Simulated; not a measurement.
# A two-dimensional sheet of Zr₂S₂N of the M2XT2-fcc type: a line through an energy map, part 2 of 2

One line of a two-coordinate grid on a two-dimensional sheet of Zr₂S₂N of the M2XT2-fcc type (5 atoms in the cell): lattice constant a of the sheet (both vectors scaled alike) is varied, at thickness: height of S4 above S5, all heights scaled alike = 5.476 Å.

DFT PBE+D3(BJ), scalar-relativistic, plane waves, PAW. The steps go on from the part before.

### Step 6. Point (3.465 Å, 5.476 Å)

input.yaml

```yaml
crystal:
  lattice:
    - [3.465, 0.0, 0.0]
    - [-1.7325, 3.0007780241, 0.0]
    - [0.0, 0.0, 36.587328396]
  atoms:
    - { symbol: Zr, position: [0.3333333333, 0.6666666667, 0.4982733367] }
    - { symbol: Zr, position: [0.6666666667, 0.3333333333, 0.4310101473] }
    - { symbol: "N", position: [0.0, 0.0, 0.464641742] }
    - { symbol: S, position: [0.6666666667, 0.3333333333, 0.5394763943] }
    - { symbol: S, position: [0.3333333333, 0.6666666667, 0.3898070897] }
  periodic: [true, true, false]
basis:
  ecutwfc: 420
kpoints:
  mp_grid: { grid: [12, 12, 1] }
hamiltonian:
  xc: pbe
  dispersion: d3bj
scf:
  occupations: { method: gaussian, width: 0.1 }
output:
  forces: true
  stress: true
  eigenvalues: true
```

Launch:

```console
dft run input.yaml --threads 1 --pin off --max-ram 3072MiB --backend cpu --events-out ev --progress --plain --runs-dir out
```

The log of the run (excerpt; [...] marks lines left out):

```text
[...]
SCF converged after 6 iterations
Free energy (F): -10565.027152 eV
[...]
E sigma→0 (E₀):  -10565.021594 eV
Entropy (-TS):   -0.011116 eV (-2.223 meV/atom)
Fermi energy:    -5.775971 eV
[...]
--- Forces (eV/Å), atoms counted from 1 ---
  atom   1  Zr     0.00000000     0.00000000     0.23146698
  atom   2  Zr    -0.00000000    -0.00000000    -0.23146698
  atom   3  N      0.00000000     0.00000000     0.00000000
  atom   4  S      0.00000000    -0.00000000     0.62918416
  atom   5  S     -0.00000000     0.00000000    -0.62918416
[...]
--- 2D stress c σ (N/m, compression-positive) ---
       -1.220313       0.000000       0.000000
        0.000000      -1.220313       0.000000
        0.000000       0.000000       0.000000
  P = ½ c Tr σ = -1.2203 N/m
--- Band table (eV; the first three rows and the last of 19) ---
  k-point 0: bands = ["-54.9886", "-54.9011", "-33.4045", "-32.8819", "-32.8819", "-32.8440", "-32.7966", "-32.7966", "-20.6788", "-18.5293", "-18.2019", "-11.6268", "-10.5789", "-10.5789", "-9.2471", "-7.8223", "-7.8223", "-7.5238", "-6.6017", "-6.6017", "-5.5516", "-5.5516", "-4.6160", [...]
[...]
```

Wall time 13 s (1 thread of Arm Neoverse V1, shared host); peak memory 0.57 GiB.

This gives work function 5.78 eV.

### Step 7. Grid point (3.522 Å, 5.476 Å)

input.yaml: that of step 6 with these lines changed.

```diff
@@ -2,4 +2,4 @@
   lattice:
-    - [3.465, 0.0, 0.0]
-    - [-1.7325, 3.0007780241, 0.0]
+    - [3.522, 0.0, 0.0]
+    - [-1.761, 3.0501414721, 0.0]
     - [0.0, 0.0, 36.587328396]
```

Launch:

```console
dft run input.yaml --threads 1 --pin off --max-ram 3072MiB --backend cpu --events-out ev --progress --plain --runs-dir out
```

The log of the run (excerpt; [...] marks lines left out):

```text
Warning: RAYON_NUM_THREADS=1 ignored (pool sized by the plan → 1); use --threads N
[...]
[... 5 set-up lines as earlier in the session ...]
[...]
Crystal: 5 atoms, lattice volume = 393.043 Å³
Basis set: ecut = 420 eV, 7617 PW (Γ), exchange–correlation on 48×48×500 points (8 copies of the dense FFT grid, shifted against one another)
Bands: 26, of which v1, the nominal top of the filled ones, is band 21 counted from 1 (20 counted from 0)
[... 1 set-up line as earlier in the session ...]
Space group: P-3m1 (ITA 164), of the structure as read, at distance tolerance 7.3e-5 Å
k-points: 19 of 144
[...]
SCF iter   1: F=—  HF=-10564.957025 eV  |F-HF|=—  |Δ(HF+E_count)|=         —  Δρ=2.52e-3  dr2=4.33e-2  ethr=1.77e-3  ⟨swp⟩=10.9  Hψ=3680  notcnv=0
[...]
SCF iter   6: F=-10564.952770 eV  HF=-10564.952769 eV  |F-HF|=2.31e-7  |Δ(HF+E_count)|=   2.53e-6  Δρ=4.64e-6  dr2=8.65e-8  ethr=2.44e-10  ⟨swp⟩=16.3  Hψ=3739  notcnv=0
[...]
SCF converged after 6 iterations
Free energy (F): -10564.952770 eV
[...]
E sigma→0 (E₀):  -10564.947114 eV
Entropy (-TS):   -0.011312 eV (-2.262 meV/atom)
Fermi energy:    -5.804045 eV
[...]
--- Forces (eV/Å), atoms counted from 1 ---
  atom   1  Zr     0.00000000     0.00000000     0.35461650
  atom   2  Zr    -0.00000000    -0.00000000    -0.35461650
  atom   3  N      0.00000000     0.00000000     0.00000000
  atom   4  S      0.00000000    -0.00000000     0.26636916
  atom   5  S      0.00000000     0.00000000    -0.26636916
[...]
--- 2D stress c σ (N/m, compression-positive) ---
       -5.563543       0.000000       0.000000
       -0.000000      -5.563543      -0.000000
        0.000000       0.000000       0.000000
  P = ½ c Tr σ = -5.5635 N/m
--- Band table (eV; the first three rows and the last of 19) ---
[... band rows left out ...]
[...]
```

Wall time 13 s (1 thread of Arm Neoverse V1, shared host); peak memory 0.58 GiB.

This gives work function 5.80 eV.

### Step 8. The run at (3.579 Å, 5.476 Å)

input.yaml: that of step 7 with these lines changed.

```diff
@@ -2,4 +2,4 @@
   lattice:
-    - [3.522, 0.0, 0.0]
-    - [-1.761, 3.0501414721, 0.0]
+    - [3.579, 0.0, 0.0]
+    - [-1.7895, 3.0995049202, 0.0]
     - [0.0, 0.0, 36.587328396]
```

Launch:

```console
dft run input.yaml --threads 1 --pin off --max-ram 3072MiB --backend cpu --events-out ev --progress --plain --runs-dir out
```

The log of the run (excerpt; [...] marks lines left out):

```text
Warning: RAYON_NUM_THREADS=1 ignored (pool sized by the plan → 1); use --threads N
[...]
[... 5 set-up lines as earlier in the session ...]
[...]
Crystal: 5 atoms, lattice volume = 405.868 Å³
Basis set: ecut = 420 eV, 7785 PW (Γ), exchange–correlation on 48×48×500 points (8 copies of the dense FFT grid, shifted against one another)
Bands: 26, of which v1, the nominal top of the filled ones, is band 21 counted from 1 (20 counted from 0)
[... 1 set-up line as earlier in the session ...]
Space group: P-3m1 (ITA 164), of the structure as read, at distance tolerance 7.4e-5 Å
k-points: 19 of 144
[...]
SCF iter   1: F=—  HF=-10564.794610 eV  |F-HF|=—  |Δ(HF+E_count)|=         —  Δρ=2.53e-3  dr2=5.15e-2  ethr=1.77e-3  ⟨swp⟩=10.5  Hψ=3635  notcnv=0
[...]
SCF iter   6: F=-10564.789442 eV  HF=-10564.789442 eV  |F-HF|=2.98e-7  |Δ(HF+E_count)|=   3.26e-6  Δρ=4.45e-6  dr2=9.24e-8  ethr=2.44e-10  ⟨swp⟩=13.4  Hψ=3955  notcnv=0
[...]
SCF converged after 6 iterations
Free energy (F): -10564.789442 eV
[...]
E sigma→0 (E₀):  -10564.783588 eV
Entropy (-TS):   -0.011709 eV (-2.342 meV/atom)
Fermi energy:    -5.829950 eV
[...]
--- Forces (eV/Å), atoms counted from 1 ---
  atom   1  Zr     0.00000000     0.00000000     0.46455573
  atom   2  Zr    -0.00000000    -0.00000000    -0.46455573
  atom   3  N      0.00000000     0.00000000     0.00000000
  atom   4  S      0.00000000    -0.00000000    -0.06205516
  atom   5  S     -0.00000000     0.00000000     0.06205516
[...]
--- 2D stress c σ (N/m, compression-positive) ---
       -9.251520       0.000000       0.000000
        0.000000      -9.251520       0.000000
        0.000000       0.000000       0.000000
  P = ½ c Tr σ = -9.2515 N/m
--- Band table (eV; the first three rows and the last of 19) ---
[... band rows left out ...]
[...]
```

Run time: 13 s. Hardware: 1 thread of Arm Neoverse V1, shared host; peak memory 0.58 GiB.

From the log: work function 5.83 eV.

### Step 9. Changing settings: lower_state_search off

input.yaml: that of step 8 with these lines changed.

```diff
@@ -21,5 +21,6 @@
   occupations: { method: gaussian, width: 0.1 }
+  lower_state_search: "off"
 output:
   forces: true
+  eigenvalues: true
   stress: true
-  eigenvalues: true
```

Launch:

```console
dft run input.yaml --threads 1 --pin off --max-ram 3072MiB --backend cpu --events-out ev --progress --plain --runs-dir out
```

The log of the run (excerpt; [...] marks lines left out):

```text
Warning: RAYON_NUM_THREADS=1 ignored (pool sized by the plan → 1); use --threads N
[...]
[... 5 set-up lines as earlier in the session ...]
[...]
Crystal: 5 atoms, lattice volume = 405.868 Å³
Basis set: ecut = 420 eV, 7785 PW (Γ), exchange–correlation on 48×48×500 points (8 copies of the dense FFT grid, shifted against one another)
Bands: 26, of which v1, the nominal top of the filled ones, is band 21 counted from 1 (20 counted from 0)
[... 2 set-up lines as earlier in the session ...]
k-points: 19 of 144
[...]
SCF iter   1: F=—  HF=-10564.794610 eV  |F-HF|=—  |Δ(HF+E_count)|=         —  Δρ=2.53e-3  dr2=5.15e-2  ethr=1.77e-3  ⟨swp⟩=10.5  Hψ=3635  notcnv=0
[...]
SCF iter   6: F=-10564.789442 eV  HF=-10564.789442 eV  |F-HF|=2.98e-7  |Δ(HF+E_count)|=   3.26e-6  Δρ=4.45e-6  dr2=9.24e-8  ethr=2.44e-10  ⟨swp⟩=13.4  Hψ=3955  notcnv=0
[...]
SCF converged after 6 iterations
Free energy (F): -10564.789442 eV
[...]
E sigma→0 (E₀):  -10564.783588 eV
Entropy (-TS):   -0.011709 eV (-2.342 meV/atom)
Fermi energy:    -5.829950 eV
[...]
--- Forces (eV/Å), atoms counted from 1 ---
  atom   1  Zr     0.00000000     0.00000000     0.46455573
  atom   2  Zr    -0.00000000    -0.00000000    -0.46455573
  atom   3  N      0.00000000     0.00000000     0.00000000
  atom   4  S      0.00000000    -0.00000000    -0.06205516
  atom   5  S     -0.00000000     0.00000000     0.06205516
[...]
--- 2D stress c σ (N/m, compression-positive) ---
       -9.251520       0.000000       0.000000
        0.000000      -9.251520       0.000000
        0.000000       0.000000       0.000000
  P = ½ c Tr σ = -9.2515 N/m
--- Band table (eV; the first three rows and the last of 19) ---
[... band rows left out ...]
[...]
```

Run time: 15 s. Hardware: 1 thread of Arm Neoverse V1, shared host; peak memory 0.58 GiB.

```
    run     ending  energy change  gap (eV)  force (eV/Å)  cycles  time
 step 8  converged              0      0.00          0.46       6  13 s
variant  converged   0.0 meV/atom      0.00          0.46       6  15 s
```

The changed input (search for lower states) leaves the energy the same to the digits printed.

### Step 10. Results

The summary covers parts 1 to 2.

| lattice constant a of the sheet (both vectors scaled alike) (Å) | step | energy (meV/atom) | slope (meV/atom per Å) | work function of the top face (eV) |
| --- | --- | --- | --- | --- |
| 3.238 | 3 | 168 | −1708 | 5.642 |
| 3.295 | 4 | 86 | −1176 | 5.678 |
| 3.352 | 5 | 33 | −700 | 5.713 |
| 3.409 | – | 5 | −277 | 5.746 |
| 3.465 | 6 | 0 | 91 | 5.776 |
| 3.522 | 7 | 15 | 424 | 5.804 |
| 3.579 | 8 | 48 | 716 | 5.830 |

Energies count from the lowest point of the line. Rows without a step come from runs not printed here or follow by symmetry. Slopes come from the forces (and the stress, where the cell changes), not from differences of energies.

```
                                                     run       outcome
step 9, run with lower_state_search off (against step 8)  0.0 meV/atom
```

Along the line the energy is lowest at 3.465 Å. Energies and slopes round the minimum, fitted together, put the minimum at 3.4505 Å, with a curvature of about 6400 meV/atom per Å². The highest point computed, at 3.238 Å, lies 168 meV/atom above the lowest. This is one cut through a surface in two coordinates; the map's lowest point lies off it. Spin polarisation is off in the runs that give these values; a magnetic solution could lie lower.
